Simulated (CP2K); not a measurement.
**In2H4Cl2 (SMILES [Cl+]1[InH2-][Cl+][InH2-]1): IPEA1-xTB**

What is the energy difference between two shapes of In2H4Cl2 at IPEA1-xTB? 

The results are computed with CP2K 2026.2.

5 further runs of the same task are left out: 2 that didn't finish, 3 set aside as unsound or not needed.

## (1) The molecule

The species is In2H4Cl2 (8 atoms), meant as a singlet with charge 0. As SMILES, `[Cl+]1[InH2-][Cl+][InH2-]1`. The shape comes from GFN2-xTB, which is rough for such elements, and wasn't checked as a minimum.

Bond lengths: Cl1–In2 2.487 Å, In2–Cl3 2.487 Å, Cl1–In4 2.487 Å, Cl3–In4 2.487 Å, In2–H5 1.685 Å, In2–H6 1.685 Å, In4–H7 1.685 Å, In4–H8 1.684 Å. Some angles: Cl1–In2–Cl3 84.2°, In2–Cl1–In4 95.8°, In2–Cl3–In4 95.8°, Cl1–In4–Cl3 84.2°, Cl1–In2–H5 108.1°, Cl1–In2–H6 108.0°, Cl3–In2–H5 108.0°, Cl3–In2–H6 108.1°, Cl1–In4–H7 108.0°, Cl1–In4–H8 108.2°.

## (2) The energy at IPEA1-xTB

File qs.inp:

```
&GLOBAL
 PROJECT qs
 RUN_TYPE ENERGY
 PRINT_LEVEL MEDIUM
&END GLOBAL
&FORCE_EVAL
 METHOD QUICKSTEP
 &DFT
  CHARGE 0
  MULTIPLICITY 1
  &QS
   METHOD XTB
   EPS_DEFAULT 1.0E-10
   &XTB
    GFN_TYPE TBLITE
    &TBLITE
     METHOD IPEA1
    &END TBLITE
    CHECK_ATOMIC_CHARGES F
   &END XTB
  &END QS
  &POISSON
   PERIODIC NONE
   POISSON_SOLVER ANALYTIC
  &END POISSON
  &SCF
   SCF_GUESS ATOMIC
   EPS_SCF 1.0E-07
   MAX_SCF 150
   ADDED_MOS 2
   &DIAGONALIZATION
    ALGORITHM STANDARD
   &END DIAGONALIZATION
   &MIXING
    METHOD DIRECT_P_MIXING
    ALPHA 0.4
   &END MIXING
   &SMEAR ON
    METHOD FERMI_DIRAC
    ELECTRONIC_TEMPERATURE [K] 300
   &END SMEAR
  &END SCF
  &PRINT
   &MOMENTS
    PERIODIC F
    REFERENCE COM
    MAX_MOMENT 1
   &END MOMENTS
   &MO ON
    ENERGIES T
    OCCUPATION_NUMBERS T
    NDIGITS 6
    &EACH
     QS_SCF 0
    &END EACH
    ADD_LAST NUMERIC
   &END MO
   &HIRSHFELD OFF
   &END HIRSHFELD
  &END PRINT
 &END DFT
 &SUBSYS
  &CELL
   ABC [angstrom] 15.3 17.4 15.7
   PERIODIC NONE
  &END CELL
  &COORD
   Cl    -1.649770     0.151250    -0.184820
   In     0.139610     1.823420     0.245600
   Cl     1.649810    -0.151320     0.186530
   In    -0.139540    -1.823600    -0.244860
   H      0.381660     2.706750    -1.169100
   H      0.003700     2.332250     1.845930
   H     -0.008310    -2.329130    -1.846970
   H     -0.377150    -2.709620     1.167690
  &END COORD
  &TOPOLOGY
   &CENTER_COORDINATES
   &END CENTER_COORDINATES
  &END TOPOLOGY
 &END SUBSYS
&END FORCE_EVAL
```

Launch:

```sh
$ OMP_NUM_THREADS=1 cp2k.psmp -i qs.inp > qs.out 2>&1
```

Standard output:

```text
CP2K| version string:                                       CP2K version 2026.2
[...]
 GLOBAL| Method name                                                        CP2K
[...]
 GLOBAL| Run type                                                         ENERGY
[...]
                             - Atoms:                                          8
[...]
                             - Spherical basis functions:                     44
[...]
 Number of electrons:                                                         24
[...]
  *** SCF run converged in     9 steps ***
[...]
  Fermi energy:                                                -0.27593687980690
[...]
 TB_DIPOLE| Moment [Debye]         -0.00023554      -0.00146763       0.00314793
 TB_DIPOLE| Derivative [a.u.]       0.00000000       0.00000000       0.00000000
[...]
 ENERGY| Total FORCE_EVAL ( QS ) energy [hartree]            -14.099899853098504
[...]
```

It took 1.6 s on 1 thread of Intel Xeon Platinum 8259CL at 2.50GHz (Skylake/Cascade Lake), shared host; peak memory 0.19 GiB.

## (3) The distorted shape

File qs.inp:

```
&GLOBAL
   PROJECT qs
   RUN_TYPE ENERGY
   PRINT_LEVEL MEDIUM
&END GLOBAL
&FORCE_EVAL
   METHOD QUICKSTEP
   &DFT
      CHARGE 0
      MULTIPLICITY 1
      ! Quickstep
      &QS
         METHOD XTB
         EPS_DEFAULT 1.0E-10
         &XTB
            GFN_TYPE TBLITE
            &TBLITE
               METHOD IPEA1
            &END TBLITE
            CHECK_ATOMIC_CHARGES F
         &END XTB
      &END QS
      &POISSON
         PERIODIC NONE
         POISSON_SOLVER ANALYTIC
      &END POISSON
      &SCF
         SCF_GUESS ATOMIC
         EPS_SCF 1.0E-07
         MAX_SCF 150
         ADDED_MOS 2
         &DIAGONALIZATION
            ALGORITHM STANDARD
         &END DIAGONALIZATION
         &MIXING
            METHOD DIRECT_P_MIXING
            ALPHA 0.4
         &END MIXING
         &SMEAR ON
            METHOD FERMI_DIRAC
            ELECTRONIC_TEMPERATURE [K] 300
         &END SMEAR
      &END SCF
      &PRINT
         &MOMENTS
            PERIODIC F
            REFERENCE COM
            MAX_MOMENT 1
         &END MOMENTS
         &MO ON
            ENERGIES T
            OCCUPATION_NUMBERS T
            NDIGITS 6
            &EACH
               QS_SCF 0
            &END EACH
            ADD_LAST NUMERIC
         &END MO
         &HIRSHFELD OFF
         &END HIRSHFELD
      &END PRINT
   &END DFT
   ! structure
   &SUBSYS
      &CELL
         ABC [angstrom] 15.4 17.7 15.8
         PERIODIC NONE
      &END CELL
      &COORD
         Cl    -1.600980     0.240637    -0.194760
         In     0.225160     1.742174     0.148295
         Cl     1.758526    -0.106468     0.324506
         In    -0.058417    -1.732247    -0.406512
         H      0.286168     2.858371    -1.039167
         H     -0.133384     2.346577     1.845643
         H      0.056765    -2.398208    -1.956323
         H     -0.309716    -2.803556     1.155638
      &END COORD
      &TOPOLOGY
         &CENTER_COORDINATES
         &END CENTER_COORDINATES
      &END TOPOLOGY
   &END SUBSYS
&END FORCE_EVAL
```

Launch:

```sh
$ OMP_NUM_THREADS=1 cp2k.psmp qs.inp > qs.out
```

Standard output:

```text
CP2K| version string:                                       CP2K version 2026.2
[...]
 GLOBAL| Method name                                                        CP2K
[...]
 GLOBAL| Run type                                                         ENERGY
[...]
                             - Atoms:                                          8
[...]
                             - Spherical basis functions:                     44
[...]
 Number of electrons:                                                         24
[...]
  *** SCF run converged in    11 steps ***
[...]
  Fermi energy:                                                -0.27922685250322
[...]
 TB_DIPOLE| Moment [Debye]          0.20087569      -0.97293965      -1.14805316
 TB_DIPOLE| Derivative [a.u.]       0.00000000       0.00000000       0.00000000
[...]
 ENERGY| Total FORCE_EVAL ( QS ) energy [hartree]            -14.074719524868497
[...]
```

Run time: 1.7 s. Hardware: 1 thread of Intel Xeon Platinum 8259CL at 2.50GHz (Skylake/Cascade Lake), shared host; peak memory 0.19 GiB.

## (4) Summary of results

Level: IPEA1-xTB.

| quantity | value |
| --- | --- |
| first shape: total energy | -14.09990 Eh |
| first shape: dipole moment (from atomic charges alone) | 0.00 D |
| first shape: HOMO energy | -12.81 eV |
| first shape: LUMO energy | -6.61 eV |
| first shape: HOMO–LUMO gap | 6.20 eV |
| distorted shape: total energy | -14.07472 Eh |
| distorted shape: dipole moment (from atomic charges alone) | 1.52 D |
| distorted shape: HOMO energy | -12.53 eV |
| distorted shape: LUMO energy | -6.70 eV |
| distorted shape: HOMO–LUMO gap | 5.83 eV |
| energy change with the atoms displaced | 0.685 eV |

What this shows: With the atoms displaced the energy rises by 0.69 eV (66.1 kJ/mol). The first shape isn't relaxed at this level, so the change isn't measured from a minimum. The dipole (distorted shape) comes from point charges on the atoms alone, without atomic dipoles, so it is partial.
